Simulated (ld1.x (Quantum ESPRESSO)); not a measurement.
**Pseudopotential generation for samarium: PAW, LDA (PZ)**

Do these settings give a usable potential? It is generated, then checked for transferability, scattering, ghosts and hardness.

Method: ld1.x (Quantum ESPRESSO) 7.5, LDA (PZ), scalar-relativistic.

3 further runs of the same task are left out: 2 that didn't finish, 1 set aside as unsound or not needed.

## 1. Settings

The settings as typed:

```json
{"element": "samarium (Sm, Z = 62)", "type": "PAW", "frozen core": "[Kr] 4d10", "valence charge": "16", "reference configuration": "4f6 5s2 5p6 5d0 6s2 6p0", "partial waves": "5s (bound): rcut 1.80, rcutus 1.90 bohr; 6s (bound): rcut 1.80, rcutus 1.90 bohr; 5p (bound): rcut 2.85, rcutus 3.40 bohr; 6p (bound, empty): rcut 2.85, rcutus 3.40 bohr; 5d (bound, empty): rcut 2.50, rcutus 2.65 bohr; 5d channel at 1.95 Ry: rcut 2.50, rcutus 2.65 bohr; 4f (bound): rcut 1.00, rcutus 1.26 bohr; 4f channel at 0.6 Ry: rcut 1.00, rcutus 1.26 bohr", "local potential": "all-electron potential smoothed inside 1.75 bohr (lloc = -1)", "core correction": "Bessel-smoothed model core inside 0.80 bohr", "augmentation charge": "PSQ, inside the norm-conserving radii"}
```

The outer shells as boxes (Hund's rule for the drawing; the calculation is spin-unpolarised):

```
[Kr] core
4d [↑↓][↑↓][↑↓][↑↓][↑↓]
4f [↑ ][↑ ][↑ ][↑ ][↑ ][↑ ][  ]
5s [↑↓]
5p [↑↓][↑↓][↑↓]
5d [  ][  ][  ][  ][  ]
6s [↑↓]
6p [  ][  ][  ]
```

The nodes and maxima of the atom's own shells, from an earlier all-electron run, set the scale for the radii.

All-electron outer shells of the reference configuration (LDA (PZ), scalar-relativistic, ld1.x):

```tsv
shell	level (eV)	outermost node (bohr)	outermost maximum (bohr)
4p	-246.92	0.30	0.56
4d	-128.67	0.28	0.59
5s	-43.39	0.69	1.27
5p	-23.32	0.74	1.43
6s	-3.73	1.70	3.62
4f	-2.66	–	0.61
5d	-1.84	0.84	2.19
6p	-1.26	2.06	4.94
```

## 2. Generating the potential

Input file Sm.in:

```
 &input
   title='Sm', zed=62., rel=1, dft='PZ', iswitch=3,
   config='[Xe] 4f6 5d0 6s2 6p0',
   nld=4, rlderiv=3.70, eminld=-5.0, emaxld=5.0, deld=0.02
 /
 &inputp
   pseudotype=3, lpaw=.true., tm=.true., lloc=-1, rcloc=1.75,
   nlcc=.true., new_core_ps=.true., rcore=0.80,
   which_augfun='PSQ', rmatch_augfun_nc=.true.,
   file_pseudopw='Sm.UPF', file_wfcaegen='ae.wfc', file_wfcncgen='nc.wfc', file_beta='beta', file_chi='chi', file_wfcusgen='us.wfc'
 /
8
5S  1  0   2.00   0.00  1.80  1.90  0.0
6S  2  0   2.00   0.00  1.80  1.90  0.0
5P  2  1   6.00   0.00  2.85  3.40  0.0
6P  3  1   0.00   0.00  2.85  3.40  0.0
5D  3  2   0.00   0.00  2.50  2.65  0.0
5D  3  2   0.00   1.95  2.50  2.65  0.0
4F  4  3   6.00   0.00  1.00  1.26  0.0
4F  4  3   0.00   0.60  1.00  1.26  0.0
 &test
   configts(1)='4f6 5s2 5p6 5d0 6s2 6p0'
 /
```

The run is started by

```sh
$ ld1.x < Sm.in > Sm.out
```

What the program wrote to Sm.out (without the banner and most projector matrices):

```text
     Program LD1 v.7.5
     --------------------------- All-electron run ----------------------------

     Sm
     scalar relativistic calculation

     atomic number is 62.00
     dft =PZ   lsd =0 sic =0 latt =0  beta=0.20 tr2=1.0E-14
     Exchange-correlation= PZ
                           (   1   1   0   0   0   0   0)
     mesh =1259 r(mesh) =  99.27220 a.u. xmin = -7.00 dx = 0.01250
     1 Ry =  13.60569312 eV, c = 137.03599908

     n l     nl                  e(Ry)          e(Ha)          e(eV)
     1 0     1S 1( 2.00)     -3427.6044     -1713.8022    -46634.9338
     2 0     2S 1( 2.00)      -560.1830      -280.0915     -7621.6777
     2 1     2P 1( 6.00)      -499.9251      -249.9625     -6801.8271
     3 0     3S 1( 2.00)      -122.6945       -61.3473     -1669.3440
     3 1     3P 1( 6.00)      -103.8575       -51.9287     -1413.0527
     4 0     4S 1( 2.00)       -24.3429       -12.1714      -331.2015
     4 1     4P 1( 6.00)       -18.1484        -9.0742      -246.9221
     3 2     3D 1(10.00)       -78.2976       -39.1488     -1065.2929
     5 0     5S 1( 2.00)        -3.1888        -1.5944       -43.3860
     5 1     5P 1( 6.00)        -1.7139        -0.8569       -23.3186
     4 2     4D 1(10.00)        -9.4573        -4.7287      -128.6736
     4 3     4F 1( 6.00)        -0.1958        -0.0979        -2.6647
     5 2     5D 1( 0.00)        -0.1349        -0.0675        -1.8360
     6 0     6S 1( 2.00)        -0.2739        -0.1369        -3.7260
     6 1     6P 1( 0.00)        -0.0924        -0.0462        -1.2566

     final scf error:  5.2E-15 reached in  30 iterations

     Etot =  -20839.998457 Ry,  -10419.999229 Ha, -283542.623691 eV

     Ekin =   22272.868402 Ry,   11136.434201 Ha,  303037.812447 eV
     Encl =  -50748.723969 Ry,  -25374.361985 Ha, -690471.564708 eV
     Eh   =    8091.884938 Ry,    4045.942469 Ha,  110095.703259 eV
     Exc  =    -456.027828 Ry,    -228.013914 Ha,   -6204.574690 eV

     normalization and overlap integrals

     s(1S/1S) =  1.000000  <r> =   0.0228  <r2> =    0.0007  r(max) =   0.0144
     s(2S/2S) =  1.000000  <r> =   0.0971  <r2> =    0.0111  r(max) =   0.0819
     s(2P/2P) =  1.000000  <r> =   0.0855  <r2> =    0.0089  r(max) =   0.0662
     s(3S/3S) =  1.000000  <r> =   0.2552  <r2> =    0.0744  r(max) =   0.2341
     s(3P/3P) =  1.000000  <r> =   0.2535  <r2> =    0.0745  r(max) =   0.2283
     s(4S/4S) =  1.000000  <r> =   0.5794  <r2> =    0.3791  r(max) =   0.5408
     s(4P/4P) =  1.000000  <r> =   0.6136  <r2> =    0.4284  r(max) =   0.5615
     s(3D/3D) =  1.000000  <r> =   0.2311  <r2> =    0.0628  r(max) =   0.1869
     s(5S/5S) =  1.000000  <r> =   1.4086  <r2> =    2.2352  r(max) =   1.2654
     s(5P/5P) =  1.000000  <r> =   1.6631  <r2> =    3.1523  r(max) =   1.4339
     s(4D/4D) =  1.000000  <r> =   0.6710  <r2> =    0.5229  r(max) =   0.5903
     s(4F/4F) =  1.000001  <r> =   1.0181  <r2> =    1.4671  r(max) =   0.6129
     s(5D/5D) =  1.000000  <r> =   3.2911  <r2> =   13.5808  r(max) =   2.1932
     s(6S/6S) =  1.000000  <r> =   4.2594  <r2> =   20.6277  r(max) =   3.6160
     s(6P/6P) =  1.000000  <r> =   5.9537  <r2> =   40.7071  r(max) =   4.9425

     ------------------------ End of All-electron run ------------------------

     --------------------- Generating PAW atomic setup --------------------

      Generating local potential from pseudized AE potential:
      Matching radius rcloc =   1.7500

      Local pseudo, rcloc= 1.730 Estimated cut-off energy=     8.33 Ry

      Computing core charge for nlcc:

       r > 0.81 : true rho core
      Core charge pseudized with two Bessel functions
      Integrated core pseudo-charge :  27.00
      Wfc-us  5S rcutus= 1.911  Estimated cut-off energy=    14.38 Ry
      Wfc-us  6S rcutus= 1.911  Estimated cut-off energy=    26.53 Ry
      Wfc-us  5P rcutus= 3.397  Estimated cut-off energy=     7.71 Ry
      Wfc-us  6P rcutus= 3.397  Estimated cut-off energy=    14.48 Ry
      Wfc-us  5D rcutus= 2.646  Estimated cut-off energy=    16.07 Ry
      Wfc-us  5D rcutus= 2.646  Estimated cut-off energy=    28.55 Ry
      Wfc-us  4F rcutus= 1.250  Estimated cut-off energy=   100.79 Ry
      Wfc-us  4F rcutus= 1.250  Estimated cut-off energy=   108.04 Ry

     Required augmentation: PSQ   radius:    3.400000

     Q pseudized with Bessel functions
     Expected ecutrho=     565.4069 due to l1=  3   l2=  3

     Estimated PAW energy = -589.392636 Ryd

     The PAW screened D coefficients
    10.23809     3.15101     0.00000     0.00000     0.00000     0.00000
     0.00000     0.00000
     3.15101     0.98433     0.00000     0.00000     0.00000     0.00000
     0.00000     0.00000
     0.00000     0.00000    -0.87622     1.03869     0.00000     0.00000
     0.00000     0.00000
     0.00000     0.00000     1.03869     1.46896     0.00000     0.00000
     0.00000     0.00000
     0.00000     0.00000     0.00000     0.00000     0.14628     0.33404
     0.00000     0.00000
     0.00000     0.00000     0.00000     0.00000     0.33404     0.35719
     0.00000     0.00000
     0.00000     0.00000     0.00000     0.00000     0.00000     0.00000
    -3.82924    -2.12841
     0.00000     0.00000     0.00000     0.00000     0.00000     0.00000
    -2.12841    -1.17436

     The PAW descreened D coefficients (US)
     0.79355    -0.00299     0.00000     0.00000     0.00000     0.00000
     0.00000     0.00000
    -0.00299     0.00510     0.00000     0.00000     0.00000     0.00000
     0.00000     0.00000
     0.00000     0.00000     4.31039     0.20061     0.00000     0.00000
     0.00000     0.00000
     0.00000     0.00000     0.20061    -3.65310     0.00000     0.00000
     0.00000     0.00000
     0.00000     0.00000     0.00000     0.00000     0.68458    -0.42428
     0.00000     0.00000
     0.00000     0.00000     0.00000     0.00000    -0.42428    -1.77583
     0.00000     0.00000
     0.00000     0.00000     0.00000     0.00000     0.00000     0.00000
     2.45878     1.80485
     0.00000     0.00000     0.00000     0.00000     0.00000     0.00000
     1.80485     1.28970

     ------------------- End of pseudopotential generation -------------------

     [... the all-electron block is printed once more ...]


     Computing logarithmic derivative in   3.68450
     Computing logarithmic derivative in   3.68450
     Computing the partial wave expansion
     R is outside the sphere for l=    0 j= 0.00
     R is outside the sphere for l=    0 j= 0.00
     R is outside the sphere for l=    1 j= 0.00
     R is outside the sphere for l=    1 j= 0.00
     R is outside the sphere for l=    2 j= 0.00
     R is outside the sphere for l=    2 j= 0.00
     R is outside the sphere for l=    3 j= 0.00
     R is outside the sphere for l=    3 j= 0.00

     ---------------------- Testing the pseudopotential ----------------------

     Sm
     scalar relativistic calculation

     atomic number is 62.00   valence charge is 16.00
     dft = SLA  PZ   NOGX NOGC   lsd =0 sic =0 latt =0  beta=0.20 tr2=1.0E-14
     mesh =1259 r(mesh) =  99.27220 xmin = -7.00 dx = 0.01250

     n l     nl             e AE (Ry)        e PS (Ry)    De AE-PS (Ry)
     4 3     4F   1( 6.00)       -0.19585       -0.19590        0.00005
     1 0     5S   1( 2.00)       -3.18881       -3.18886        0.00005
     2 1     5P   1( 6.00)       -1.71389       -1.71393        0.00004
     3 2     5D   1( 0.00)       -0.13495       -0.13497        0.00003
     2 0     6S   1( 2.00)       -0.27386       -0.27387        0.00002
     3 1     6P   1( 0.00)       -0.09236       -0.09238        0.00002

     eps = 9.3E-15  iter =  7

     Etot =  -20839.998457 Ry,  -10419.999229 Ha, -283542.623691 eV
     Etotps =  -589.392632 Ry,    -294.696316 Ha,   -8019.095284 eV

     Ekin =     317.226352 Ry,     158.613176 Ha,    4316.084393 eV
     Encl =    -599.606006 Ry,    -299.803003 Ha,   -8158.055316 eV
     Ehrt =     149.014810 Ry,      74.507405 Ha,    2027.449777 eV
     Ecxc =    -456.027788 Ry,    -228.013894 Ha,   -6204.574139 eV
     (Ecc =     -95.422714 Ry,     -47.711357 Ha,   -1298.292163 eV)

     ---------------------- End of pseudopotential test ----------------------
```

Wall time 1.5 s (1 thread, shared host). (Generation and the later configuration tests together.)

Partial waves on a coarse radial grid (AE all-electron, PS pseudo):

```csv
r (bohr),4f AE,4f PS,5d AE,5d PS
0.170,0.2279,0.0063,0.1396,0.0016
0.340,0.7239,0.0824,-0.1128,0.0120
0.510,0.9721,0.2999,-0.2293,0.0383
0.680,0.9933,0.5921,-0.1457,0.0839
0.850,0.9137,0.7859,0.0128,0.1479
1.020,0.8044,0.7928,0.1718,0.2255
1.190,0.6950,0.6952,0.3037,0.3091
1.360,0.5961,0.5961,0.4034,0.3898
1.530,0.5103,0.5103,0.4738,0.4597
1.700,0.4374,0.4374,0.5203,0.5131
1.870,0.3760,0.3760,0.5482,0.5478
2.040,0.3244,0.3244,0.5622,0.5650
2.210,0.2810,0.2810,0.5659,0.5684
2.380,0.2444,0.2444,0.5621,0.5631
2.550,0.2135,0.2135,0.5531,0.5532
2.720,0.1872,0.1872,0.5404,0.5404
2.890,0.1649,0.1649,0.5253,0.5253
3.060,0.1458,0.1458,0.5086,0.5086
3.230,0.1293,0.1293,0.4909,0.4909
3.400,0.1151,0.1151,0.4726,0.4726
3.570,0.1028,0.1028,0.4541,0.4541
3.740,0.0921,0.0921,0.4355,0.4355
3.910,0.0826,0.0826,0.4170,0.4170
4.080,0.0744,0.0744,0.3987,0.3987
4.250,0.0670,0.0670,0.3808,0.3808
4.420,0.0605,0.0605,0.3632,0.3632
```

## 3. Configuration tests

Input file Sm.test.in:

```
 &input
   title='Sm', zed=62., rel=1, dft='PZ', iswitch=2,
   config='[Xe] 4f6 5d0 6s2 6p0'
 /
 &test
   file_pseudo='Sm.UPF', nconf=10,
   configts(1)='4f6 5s2 5p6 5d0 6s2 6p0',
   configts(2)='4f6 5s2 5p6 5d0 6s1 6p0',
   configts(3)='4f6 5s2 5p6 5d0 6s0 6p0',
   configts(4)='4f5 5s2 5p6 5d0 6s0 6p0',
   configts(5)='4f6 5s2 5p6 5d0 6s1 6p1',
   configts(6)='4f5 5s2 5p6 5d0 6s2 6p0',
   configts(7)='4f5 5s2 5p6 5d1 6s2 6p0',
   configts(8)='4f6 5s2 5p6 5d0 6s1.5 6p0',
   configts(9)='4f6 5s2 5p6 5d0 6s2 6p0', lsdts(9)=1,
   configts(10)='4f6 5s2 5p6 5d0 6s1 6p0', lsdts(10)=1
 /
```

The run is started by

```sh
$ ld1.x < Sm.test.in > Sm.test.out
```

Sm.test.out, the pseudopotential blocks:

```text
     ---------------------- Testing the pseudopotential ----------------------

     Sm
     scalar relativistic calculation

     atomic number is 62.00   valence charge is 16.00
     dft =SLA  PZ   NOGX NOGC   lsd =0 sic =0 latt =0  beta=0.20 tr2=1.0E-14
     mesh =1259 r(mesh) =  99.27220 xmin = -7.00 dx = 0.01250

     n l     nl             e AE (Ry)        e PS (Ry)    De AE-PS (Ry)
     4 3     4F   1( 6.00)       -0.19585       -0.19590        0.00005
     1 0     5S   1( 2.00)       -3.18881       -3.18886        0.00005
     2 1     5P   1( 6.00)       -1.71389       -1.71393        0.00004
     3 2     5D   1( 0.00)       -0.13495       -0.13497        0.00003
     2 0     6S   1( 2.00)       -0.27386       -0.27387        0.00002
     3 1     6P   1( 0.00)       -0.09236       -0.09238        0.00002

     eps = 9.3E-15  iter =  7

     Etot =  -20839.998457 Ry,  -10419.999229 Ha, -283542.623691 eV
     Etotps =  -589.392632 Ry,    -294.696316 Ha,   -8019.095285 eV

     Ekin =     317.226352 Ry,     158.613176 Ha,    4316.084393 eV
     Encl =    -599.606006 Ry,    -299.803003 Ha,   -8158.055316 eV
     Ehrt =     149.014810 Ry,      74.507405 Ha,    2027.449777 eV
     Ecxc =    -456.027788 Ry,    -228.013894 Ha,   -6204.574139 eV
     (Ecc =     -95.422714 Ry,     -47.711357 Ha,   -1298.292163 eV)

     ---------------------- End of pseudopotential test ----------------------

     ---------------------- Testing the pseudopotential ----------------------

     Sm
     [...]
     n l     nl             e AE (Ry)        e PS (Ry)    De AE-PS (Ry)
     4 3     4F   1( 6.00)       -0.64981       -0.65509        0.00528  !
     1 0     5S   1( 2.00)       -3.64758       -3.65181        0.00424
     2 1     5P   1( 6.00)       -2.17094       -2.17428        0.00334
     3 2     5D   1( 0.00)       -0.54685       -0.54813        0.00128
     2 0     6S   1( 1.00)       -0.63813       -0.63849        0.00036
     3 1     6P   1( 0.00)       -0.40060       -0.40298        0.00239

     eps = 2.5E-15  iter = 14

     Etot =  -20839.546362 Ry,  -10419.773181 Ha, -283536.472628 eV
     Etotps =  -588.940257 Ry,    -294.470129 Ha,   -8012.940410 eV
     dEtot_ae =       0.452095 Ry
     dEtot_ps =       0.452375 Ry,   Delta E=      -0.000280 Ry

     [...]
     ---------------------- End of pseudopotential test ----------------------

     ---------------------- Testing the pseudopotential ----------------------

     Sm
     [...]
     n l     nl             e AE (Ry)        e PS (Ry)    De AE-PS (Ry)
     4 3     4F   1( 6.00)       -1.17603       -1.20020        0.02417  !
     1 0     5S   1( 2.00)       -4.18001       -4.19885        0.01884  !
     2 1     5P   1( 6.00)       -2.69883       -2.71365        0.01482  !
     3 2     5D   1( 0.00)       -1.01283       -1.02037        0.00753  !
     2 0     6S   1( 0.00)       -1.01374       -1.01672        0.00299
     3 1     6P   1( 0.00)       -0.71119       -0.73369        0.02251  !

     eps = 5.9E-15  iter = 15

     Etot =  -20838.716271 Ry,  -10419.358136 Ha, -283525.178661 eV
     Etotps =  -588.108563 Ry,    -294.054281 Ha,   -8001.624626 eV
     dEtot_ae =       1.282186 Ry
     dEtot_ps =       1.284070 Ry,   Delta E=      -0.001884 Ry

     [...]
     ---------------------- End of pseudopotential test ----------------------
```

7 tests gave no usable energy difference (4f5 5s2 5p6 5d0 6s0 6p0; 4f6 5s2 5p6 5d0 6s1 6p1; 4f5 5s2 5p6 5d0 6s2 6p0; 4f5 5s2 5p6 5d1 6s2 6p0; others); the test run stopped with "negative rho".

The tests as a table, with energies relative to 4f6 5s2 5p6 5d0 6s2 6p0.

| valence configuration | charge | ΔE all-electron (eV) | error AE − PS (meV) |
| --- | --- | --- | --- |
| 4f6 5s2 5p6 5d0 6s1 6p0 | +1 | 6.151 | -3.8 |
| 4f6 5s2 5p6 5d0 6s0 6p0 | +2 | 17.445 | -26 |

## 4. Logarithmic derivatives

Taken from the files of the generation run. The phase is arctan(r·u′/u) with u = r·R, unwrapped, with energies in Ry. A pole is an energy at which the radial function vanishes at the test radius. The pseudo phase is shifted by a multiple of π to meet the all-electron one at the reference energy. Levels narrower than the energy grid can be missing from the poles. n/a: a narrow level or a reset projector energy made the automatic matching unsafe. Left out: p, where the overlap operator is not positive , so their phases aren't trusted. The last column is the largest difference on the grid between −1 and +1 Ry.

| channel | radius (bohr) | reference (Ry) | poles AE | poles PS | window around the reference with phases within 0.05 rad (Ry) | largest difference near zero (rad) |
| --- | --- | --- | --- | --- | --- | --- |
| s | 3.68 | -0.27 | 0.95 | 0.95, 4.04 | n/a | n/a |
| d | 3.68 | -0.13 | 0.23, 3.44 | 0.23, 3.45 | the whole range | 0.000 |
| f | 3.68 | -0.20 | -0.18, 2.20 | -0.18, 2.20 | the whole range | 0.000 |

Phases (rad) along the scan:

```csv
E (Ry),s AE,s PS,d AE,d PS
-5.00,1.441,1.441,1.448,1.448
-4.48,1.432,1.432,1.441,1.441
-3.96,1.421,1.421,1.432,1.432
-3.44,1.401,1.401,1.422,1.422
-2.92,-1.740,-1.740,1.409,1.409
-2.40,-1.770,-1.770,1.391,1.391
-1.88,-1.808,-1.808,1.365,1.365
-1.36,-1.876,-1.876,1.322,1.322
-0.84,-2.045,-2.045,1.227,1.228
-0.32,-2.998,-2.998,0.632,0.632
0.20,-4.422,-4.422,-1.547,-1.547
0.72,-4.661,-4.662,-1.792,-1.792
1.24,-4.763,-4.764,-2.161,-2.160
1.76,-4.847,-4.851,-3.894,-3.894
2.28,-4.974,-4.994,-4.487,-4.487
2.80,-5.387,-5.651,-4.628,-4.628
3.32,-7.146,-7.479,-4.699,-4.698
3.84,-7.615,-7.776,-4.753,-4.750
4.36,-7.736,-8.177,-4.808,-4.803
4.88,-7.795,-10.809,-4.893,-4.877
```

## 5. Cutoff and ghost test in a Bessel basis

This step uses the generator's waves and projectors in a separate script. Basis: spherical Bessel functions vanishing at 20 bohr, q² up to the cutoff; potential fixed at the reference.

No cutoffs are read. The overlap operator is not positive in p (lowest eigenvalue -0.792), so the test is not defined there. The ghost test is not conclusive.

## 6. Summary of results

| quantity | value |
| --- | --- |
| cutoffs | not determined |
| bound ghosts | not determined |
| largest test error (AE − PS) | -26 meV, for 4f6 5s2 5p6 5d0 6s0 6p0 (7 tests unsolved) |
| largest phase difference near zero energy, channels read | 0.000 rad |
| lowest eigenvalue of the overlap (Bessel basis) | -0.792 (p) |
| density cutoff estimated by the generator | 565 Ry |

The overlap operator is not positive definite in p, so a plane-wave run would break down once the basis is large enough. By total energies transferability is fair where solved: the largest error is 26 meV on 17.4 eV, for 4f6 5s2 5p6 5d0 6s0 6p0. The test run broke off, so later configurations gave nothing; the verdict rests on few tests. No cutoffs are read. Ghosts could not be judged. Near zero energy the phases of the channels with partial waves that could be evaluated agree within 0.001 rad. These are tests on the free atom; a crystal test is still owed.
